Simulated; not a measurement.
# Zr: single point, part 2 of 2

The task, for Zr: 2 runs in a chain (single point).

DFT r2SCAN, scalar-relativistic, plane waves, PAW. The steps go on from the part before.

## 3. Single point

It takes the final geometry of step 2: a supercell is built.

Input file input.yaml:

```yaml
crystal:
  lattice:
    - [6.466, 0.0, 0.0]
    - [-3.233, 5.5997202608, 0.0]
    - [0.0, 0.0, 10.298]
  atoms:
    - { symbol: Zr, position: [0.0, 0.5, 0.0] }
    - { symbol: Zr, position: [0.0, 0.5, 0.5] }
    - { symbol: Zr, position: [0.0, 0.0, 0.0] }
    - { symbol: Zr, position: [0.0, 0.0, 0.5] }
    - { symbol: Zr, position: [0.5, 0.5, 0.0] }
    - { symbol: Zr, position: [0.5, 0.5, 0.5] }
    - { symbol: Zr, position: [0.5, 0.0, 0.0] }
    - { symbol: Zr, position: [0.5, 0.0, 0.5] }
    - { symbol: Zr, position: [0.1666666667, 0.3333333333, 0.25] }
    - { symbol: Zr, position: [0.1666666667, 0.3333333333, 0.75] }
    - { symbol: Zr, position: [0.1666666667, 0.8333333333, 0.25] }
    - { symbol: Zr, position: [0.1666666667, 0.8333333333, 0.75] }
    - { symbol: Zr, position: [0.6666666667, 0.3333333333, 0.25] }
    - { symbol: Zr, position: [0.6666666667, 0.3333333333, 0.75] }
    - { symbol: Zr, position: [0.6666666667, 0.8333333333, 0.25] }
    - { symbol: Zr, position: [0.6666666667, 0.8333333333, 0.75] }
scf:
  occupations: { method: gaussian, width: 0.1 }
output:
  forces: true
  stress: true
  core_levels: { shells: { Zr: "3d" }, counted_from: fermi_level }
kpoints:
  mp_grid: { grid: [9, 9, 4] }
hamiltonian:
  xc: r2scan
```

The run is started by

```bash
dft run input.yaml --threads 8 --pin off --max-ram 20480MiB --backend cpu --events-out ev --progress --plain --runs-dir out
```

The program printed:

```text
Warning: RAYON_NUM_THREADS=8 ignored (pool sized by the plan → 8); use --threads N
Engine: dft, aarch64-unknown-linux-gnu
Pseudopotentials: kind: paw
Pseudopotential: Zr, paw, valence charge 12, recommended cutoff 500 eV (meta_gga), Zr.paw
Functional definition: r2SCAN
  parameter k0 = 0.174
  parameter k1 = 0.065
  parameter a1 = 4.9479
  exchange = r2scan_x(k0 = k0, k1 = k1, a1 = a1)
  correlation = r2scan_c
Crystal: 16 atoms, lattice volume = 372.868 Å³
Basis set: ecut = 500 eV, 9475 PW (Γ), exchange–correlation on 192×192×320 points (64 copies of the dense FFT grid, shifted against one another)
Bands: 116, of which v1, the nominal top of the filled ones, is band 96 counted from 1 (95 counted from 0)
Symmetry: 192 space group operations
Space group: P63/mmc (ITA 194), of the structure as read, at distance tolerance 7.2e-5 Å
k-points: 36 of 324
Non-local potential: Zr, projectors of the file, l = 0: 3, l = 1: 2, l = 2: 2, l = 3: 2
PAW form: soft (Blöchl's): semilocal exchange-correlation on the pseudo side does not see the compensation charge
PAW frozen core: Zr, regenerated for the run's functional (the file was generated under x = pbe(κ = 0.804, μ = 0.2195149727645171), c = pbe(β = 0.06672455060314922))
PAW one-centre angular grid: Zr, 590 points (default); XC on 160 Gauss nodes
Initial density: superposition of atomic densities (neutral atoms: chi_scale 0, normalization atom), corrected by the library's trained network
Initial wavefunctions: pseudopotential atomic-orbital guess
Functional: x = r2scan, c = r2scan; τ floored in thin density (d = 2e-4 eV/Å³)
SCF iter   1: F=—  HF=-67119.892125 eV  |F-HF|=—  |Δ(HF+E_count)|=         —  Δρ=7.15e-3  dr2=1.40e-1  dr2_τ=8.11e-2  ethr=1.77e-3  ⟨swp⟩=5.4  Hψ=16306  notcnv=0
preconditioner: auto → Kerker (q_TF=auto, 2.443 Å⁻¹)  [metal: Δε(μ)=0.021 eV  Ē_g=2.733 eV  σ=0.100 eV  W_gap=0.12  n_scr=98 (ndim 8)  ℏωp=15.4 eV  f_vac=0.000  D(μ)=11.95/eV (n_scr^D=96)]
SCF iter   2: F=—  HF=-67120.383734 eV  |F-HF|=—  |Δ(HF+E_count)|=   4.92e-1  Δρ=4.97e-3  dr2=7.09e-2  dr2_τ=3.37e-3  ethr=7.31e-5  ⟨swp⟩=2.0  Hψ=8727  notcnv=0  defer=253
SCF iter   3: F=—  HF=-67120.393527 eV  |F-HF|=—  |Δ(HF+E_count)|=   9.79e-3  Δρ=5.98e-4  dr2=6.52e-4  dr2_τ=4.97e-4  ethr=3.69e-5  ⟨swp⟩=2.0  Hψ=6797  notcnv=0  defer=253
SCF iter   4: F=—  HF=-67120.394637 eV  |F-HF|=—  |Δ(HF+E_count)|=   1.11e-3  Δρ=2.67e-4  dr2=2.40e-4  dr2_τ=5.66e-6  ethr=3.40e-7  ⟨swp⟩=2.2  Hψ=7266  notcnv=0  defer=252
SCF iter   5: F=—  HF=-67120.394713 eV  |F-HF|=—  |Δ(HF+E_count)|=   7.58e-5  Δρ=6.12e-5  dr2=1.21e-5  dr2_τ=2.70e-7  ethr=1.25e-7  ⟨swp⟩=2.5  Hψ=6296  notcnv=0  defer=252
SCF iter   6: F=—  HF=-67120.394793 eV  |F-HF|=—  |Δ(HF+E_count)|=   7.99e-5  Δρ=1.42e-5  dr2=6.74e-7  dr2_τ=2.47e-8  ethr=6.31e-9  ⟨swp⟩=2.6  Hψ=7006  notcnv=0  defer=252
SCF iter   7: F=-67120.394793 eV  HF=-67120.394793 eV  |F-HF|=6.64e-9  |Δ(HF+E_count)|=   4.20e-7  Δρ=2.62e-6  dr2=2.54e-8  dr2_τ=1.69e-9  ethr=5.21e-11  ⟨swp⟩=9.7  Hψ=17357  notcnv=0
SCF 1 converged in 7 iterations: F = -67120.394793 eV  dr2 = 2.54e-8
── core hole 1/1: 3d of Zr 0 ──
── 3d of Zr 0: 180.212 eV over the cell without the hole, in 10 iterations ──
SCF converged after 7 iterations
Free energy (F): -67120.394793 eV
Harris-Foulkes:  -67120.394793 eV  (|F-HF|=6.64e-9)
Internal energy: -67120.338358 eV  (E = F + TS)
E sigma→0 (E₀):  -67120.366576 eV
Entropy (-TS):   -0.056436 eV (-3.527 meV/atom)
Fermi energy:    14.048581 eV
--- Per-component energies (eV) ---
  E_band       = -1704.630128
  E_kinetic    = 5308.353780
  E_local      = -10000.626564  (includes V_loc(G=0)·N_el)
  E_nonlocal   = 1279.656585
  E_hartree    = 3085.982432
  E_xc         = -2482.971205
  E_vxc        = -3365.414771  (∫ρ·V_xc dr)
  E_paw        = -47536.552747  (= ΣΔE_a)
  E_vpaw       = -1297.016092  (= ΣTr[D̂ρ^β])
  E_aug_tail   = 0.000144  (compensation charges beyond the density's cutoff)
  E_vtau       = 198.459521  (kinetic-family band-sum trace: ∫τ·v_τ [+ j·A + Jᵃ·Aᵃ] dr)
  E_ewald      = -16771.544916
  E_core_change = -2.635866  (= ΣΔE_core)
  E_smearing   = -0.056436  (= −TS)
  E_closure    = -0.000000  (closes the sum)
  Σ components = -67120.394793   (vs F -67120.394793, Δ=0.00e0)
--- Forces (eV/Å), atoms counted from 1 ---
  atom   1  Zr    -0.00000000     0.00000000     0.00000000
  atom   2  Zr     0.00000000     0.00000000    -0.00000000
  atom   3  Zr     0.00000000     0.00000000     0.00000000
  atom   4  Zr     0.00000000     0.00000000    -0.00000000
  atom   5  Zr    -0.00000000     0.00000000     0.00000000
  atom   6  Zr    -0.00000000     0.00000000    -0.00000000
  atom   7  Zr    -0.00000000     0.00000000     0.00000000
  atom   8  Zr     0.00000000     0.00000000     0.00000000
  atom   9  Zr     0.00000000    -0.00000000    -0.00000000
  atom  10  Zr     0.00000000    -0.00000000    -0.00000000
  atom  11  Zr    -0.00000000    -0.00000000    -0.00000000
  atom  12  Zr    -0.00000000    -0.00000000     0.00000000
  atom  13  Zr     0.00000000    -0.00000000    -0.00000000
  atom  14  Zr    -0.00000000    -0.00000000     0.00000000
  atom  15  Zr     0.00000000    -0.00000000    -0.00000000
  atom  16  Zr     0.00000000    -0.00000000     0.00000000
  max |Σ_I F_I| component: 1.30e-17 eV/Å
--- Stress (GPa, compression-positive) ---
        0.946708      -0.000000       0.000000
        0.000000       0.946708      -0.000000
        0.000000       0.000000       0.536833
  P = ⅓ Tr σ = 0.8101 GPa (8.101 kbar)
--- Band table (eV; the first three rows and the last of 36) ---
  k-point 0: bands = ["-36.5158", "-36.4333", "-36.4333", "-36.3689", "-36.3689", "-36.3689", "-36.3492", "-36.3418", "-36.3418", "-36.3418", "-36.3418", "-36.3418", "-36.3418", "-36.3146", "-36.3146", "-36.3146", "-14.3765", "-14.2668", "-14.2668", "-14.2668", "-14.2668", "-14.2668", "-14.2668", "-14.1913", "-14.1913", "-14.1913", "-14.0087", "-14.0087", "-14.0087", "-13.9195", "-13.9195", "-13.9195", "-13.8670", "-13.8670", "-13.6763", "-13.6763", "-13.6763", "-13.5806", "-13.5806", "-13.5806", "-13.5734", "-13.5734", "-13.5734", "-13.5734", "-13.5734", "-13.5734", "-13.5520", "-13.5520", "-13.5520", "-13.5520", "-13.5520", "-13.5520", "-13.4580", "-13.4580", "-13.4244", "-13.4244", "-13.4244", "-13.3861", "-13.3861", "-13.3861", "-13.3861", "-13.3199", "-13.3133", "-13.3133", "8.0399", "9.8395", "9.8395", "10.8407", "11.0338", "11.0338", "11.0338", "11.0338", "11.0338", "11.0338", "11.3393", "11.3393", "11.3393", "11.3928", "11.3928", "11.3928", "11.7811", "11.7811", "11.7811", "12.9448", "12.9448", "12.9448", "12.9448", "12.9448", "12.9448", "13.6738", "13.6738", "13.6738", "14.0571", "14.0571", "14.7206", "14.7206", "14.7206", "14.8903", "14.8903", "14.8903", "14.9279", "14.9279", "14.9279", "14.9279", "15.0100", "15.0100", "15.0749", "15.1711", "15.6203", "15.6203", "15.6203", "15.6262", "15.6262", "15.6262", "15.6262", "15.6262"]
  k-point 1: bands = ["-36.5096", "-36.4650", "-36.4013", "-36.3669", "-36.3669", "-36.3669", "-36.3557", "-36.3522", "-36.3522", "-36.3522", "-36.3314", "-36.3314", "-36.3314", "-36.3167", "-36.3167", "-36.3167", "-14.3388", "-14.2884", "-14.2884", "-14.2884", "-14.2234", "-14.2234", "-14.2234", "-14.2080", "-14.2080", "-14.2080", "-14.0660", "-14.0449", "-14.0449", "-14.0449", "-13.8662", "-13.8662", "-13.8662", "-13.6669", "-13.6669", "-13.6669", "-13.6625", "-13.6532", "-13.6532", "-13.6532", "-13.5999", "-13.5999", "-13.5999", "-13.5626", "-13.5626", "-13.5626", "-13.5336", "-13.5336", "-13.5336", "-13.5035", "-13.5035", "-13.5035", "-13.4526", "-13.4526", "-13.4343", "-13.4343", "-13.4343", "-13.4137", "-13.4137", "-13.3631", "-13.3583", "-13.3583", "-13.3189", "-13.3189", "8.1771", "9.1622", "10.4201", "10.8298", "10.8590", "10.8590", "10.8590", "11.1055", "11.1055", "11.1055", "11.3047", "11.3047", "11.3047", "11.3811", "11.3811", "11.3811", "12.2164", "12.2164", "12.2164", "12.7123", "12.7123", "12.7123", "13.1046", "13.1046", "13.1046", "13.3098", "13.3098", "13.3098", "14.0160", "14.3657", "14.8276", "14.8276", "14.8341", "14.8341", "14.8341", "14.8369", "14.9426", "14.9426", "15.0566", "15.1346", "15.1346", "15.2314", "15.2314", "15.2314", "15.2560", "15.2560", "15.2560", "15.4929", "15.4929", "15.4929", "15.6503", "15.6503"]
  k-point 2: bands = ["-36.4918", "-36.4918", "-36.3740", "-36.3740", "-36.3610", "-36.3610", "-36.3610", "-36.3610", "-36.3610", "-36.3610", "-36.3226", "-36.3226", "-36.3226", "-36.3226", "-36.3226", "-36.3226", "-14.2703", "-14.2703", "-14.2703", "-14.2703", "-14.2703", "-14.2703", "-14.2307", "-14.2307", "-14.1254", "-14.1254", "-14.1254", "-14.1254", "-14.1254", "-14.1254", "-13.7595", "-13.7595", "-13.7595", "-13.7595", "-13.7595", "-13.7595", "-13.6402", "-13.6402", "-13.6402", "-13.6402", "-13.6402", "-13.6402", "-13.5351", "-13.5351", "-13.5351", "-13.5351", "-13.5351", "-13.5351", "-13.4845", "-13.4845", "-13.4621", "-13.4621", "-13.4621", "-13.4621", "-13.4621", "-13.4621", "-13.4370", "-13.4370", "-13.4370", "-13.4370", "-13.3347", "-13.3347", "-13.3347", "-13.3347", "8.5706", "8.5706", "10.7375", "10.7375", "10.8780", "10.8780", "10.8780", "10.8780", "10.8780", "10.8780", "11.4364", "11.4364", "11.4364", "11.4364", "11.4364", "11.4364", "12.8060", "12.8060", "12.8060", "12.8060", "12.8060", "12.8060", "12.8223", "12.8223", "12.8223", "12.8223", "12.8223", "12.8223", "14.3453", "14.3453", "14.7520", "14.7520", "14.8438", "14.8438", "14.8438", "14.8438", "15.1707", "15.1707", "15.1707", "15.1707", "15.1707", "15.1707", "15.2395", "15.2395", "15.2395", "15.2395", "15.2395", "15.2395", "15.4038", "15.4038", "15.4038", "15.4038"]
  k-point 35: bands = ["-36.4155", "-36.4155", "-36.4155", "-36.4155", "-36.4155", "-36.4155", "-36.3369", "-36.3369", "-36.3369", "-36.3369", "-36.3369", "-36.3369", "-36.3303", "-36.3303", "-36.3303", "-36.3303", "-14.1298", "-14.1298", "-14.1298", "-14.1298", "-14.1298", "-14.1298", "-14.0481", "-14.0481", "-14.0481", "-14.0481", "-13.9989", "-13.9989", "-13.8815", "-13.8815", "-13.8815", "-13.8815", "-13.8815", "-13.8815", "-13.7598", "-13.7598", "-13.7312", "-13.7312", "-13.7312", "-13.7312", "-13.7312", "-13.7312", "-13.6100", "-13.6100", "-13.6100", "-13.6100", "-13.6100", "-13.6100", "-13.5756", "-13.5756", "-13.5756", "-13.5756", "-13.4628", "-13.4628", "-13.4628", "-13.4628", "-13.4628", "-13.4628", "-13.4246", "-13.4246", "-13.4246", "-13.4246", "-13.4246", "-13.4246", "10.4247", "10.4247", "10.4247", "10.4247", "10.4247", "10.4247", "12.1374", "12.1374", "12.2504", "12.2504", "12.2504", "12.2504", "12.2504", "12.2504", "12.5644", "12.5644", "12.5644", "12.5644", "12.5792", "12.5792", "12.5792", "12.5792", "12.5792", "12.5792", "12.8138", "12.8138", "13.1964", "13.1964", "13.1964", "13.1964", "13.1964", "13.1964", "14.1165", "14.1165", "14.1165", "14.1165", "14.4279", "14.4279", "14.4279", "14.4279", "14.4279", "14.4279", "14.9655", "14.9655", "14.9655", "14.9655", "14.9655", "14.9655", "15.3768", "15.3768", "15.3768", "15.3768"]
--- Core levels from the Fermi level (as output.core_levels.counted_from types it; a hole's nearest image at 6.5 Å) ---
  the holes have no spin: the levels are from a Fermi level or over no gap that is told, and spin could raise a moment that the run has not. Unless the cell is a magnet or has open f shells, set output.core_levels.add_spin: always
  atom         alike  shell      binding/eV   shift/eV difference/eV images/eV   SCF
  Zr 0            16     3d         180.212     +0.000       180.212         –    10
  the dataset of Zr with a 3d hole: scattering error 0.000 eV; free atom: scalar-relativistic, large and small components
  the two lines of Zr's 3d: 3d3/2 +1.430 eV and 3d5/2 -0.953 eV off its levels, 2 : 3 in strength
```

Wall time 84 s (8 threads of Arm Neoverse V1, shared host); peak memory 4 GiB.

## 4. Summary of results

What follows sums up all 2 parts.

```
step    k mesh  volume (Å³/atom)  pressure (GPa)  energy above the lowest (meV/atom)  gap on the mesh (eV)   time
   2  15×15×10             23.30             0.8                                 0.1                  0.00  5.2 s
   3     9×9×4             23.30             0.8                                 0.0                  0.00   84 s
```

The values hold for the settings typed; their convergence was not tested in this session.
